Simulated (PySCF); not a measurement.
**BLYP/def2-TZVPPD run of KNa (Sodium Potassium)**

What is the vertical electron affinity of KNa (Sodium Potassium) at BLYP/def2-TZVPPD? 

Program for the calculation: PySCF 2.14.0.

3 further runs of the same task are left out: 3 set aside as unsound or not needed. Runs told in other sessions of the task aren't counted.

## Step 1: The molecule

KNa: 2 atoms, total charge 0, spin state singlet. SMILES: `[Na][K]`. The shape comes from GFN2-xTB, which is rough for such elements, and wasn't checked as a minimum.

Bond lengths: Na1–K2 3.048 Å.

## Step 2: A single-point energy at BLYP/def2-TZVPPD

The input, input.py:

```python
from pyscf import gto, dft

mol = gto.Mole()
mol.atom = [
    ('Na', (0.000000, 0.000000, 0.000000)),
    ('K', (0.000000, 0.000000, 3.047590)),
]
mol.spin = 0
mol.basis = 'def2-tzvppd'
mol.verbose = 3
mol.charge = 0
mol.max_memory = 1860
mol.build()

ks = dft.RKS(mol)
ks.xc = 'blyp'
ks.conv_tol = 1e-10
ks.grids.level = 5
ks.kernel()
if not ks.converged:
    ks = ks.newton().run(ks.mo_coeff, ks.mo_occ)

e_tot = ks.e_tot
print('Final energy', e_tot)
```

Run with:

```console
$ OMP_NUM_THREADS=1 python input.py
```

The log of the run:

```text
converged SCF energy = -762.205328631856
Final energy -762.2053286318564
```

Wall time 4.5 s (1 thread of Arm Neoverse V1, shared host); peak memory 0.33 GiB.

## Step 3: The doublet anion, same level

The input, input.py:

```python
from pyscf import gto, dft

system = gto.M(
    atom=[
    ('Na', (0.000000, 0.000000, 0.000000)),
    ('K', (0.000000, 0.000000, 3.047590)),
],
    basis='def2-tzvppd',
    max_memory=1860,
    verbose=3,
    charge=-1,
    spin=1,
)

mf = dft.UKS(system, xc='blyp')
mf.grids.level = 5
mf.conv_tol = 1e-10
mf.kernel()
if not mf.converged:
    mf = mf.newton().run(mf.mo_coeff, mf.mo_occ)

etot = mf.e_tot
print(f'total energy: {etot:.8f} hartree')
```

Run with:

```console
$ OMP_NUM_THREADS=1 python input.py
```

The log of the run:

```text
WARN: HOMO -0.0679283434504026 >= LUMO -0.0679283434503999

converged SCF energy = -762.213393621087  <S^2> = 0.7598965  2S+1 = 2.0098721
total energy: -762.21339362 hartree
```

It took 9.3 s on 1 thread of Arm Neoverse V1, shared host; peak memory 0.34 GiB.

## Step 4: Results

Level: BLYP/def2-TZVPPD.

| quantity | value |
| --- | --- |
| singlet KNa: total energy | -762.20533 Eh |
| singlet KNa: dipole moment | 2.19 D |
| singlet KNa: HOMO energy | -2.79 eV |
| singlet KNa: LUMO energy | -1.57 eV |
| singlet KNa: HOMO–LUMO gap | 1.22 eV |
| doublet anion: total energy | -762.21339 Eh |
| doublet anion: HOMO energy (highest over α and β) | 1.03 eV |
| doublet anion: LUMO energy (lowest over α and β) | 1.38 eV |
| doublet anion: ⟨S²⟩ | 0.760 |
| vertical electron affinity (to the doublet anion) | 0.219 eV |

**Reading.** At fixed nuclei the extra electron is bound by 0.22 eV (21.2 kJ/mol). The HOMO (doublet anion) lies at positive energy, 1.03 eV, from the functional's self-interaction, a short basis or an electron that isn't bound; only total energies against the neutral tell.
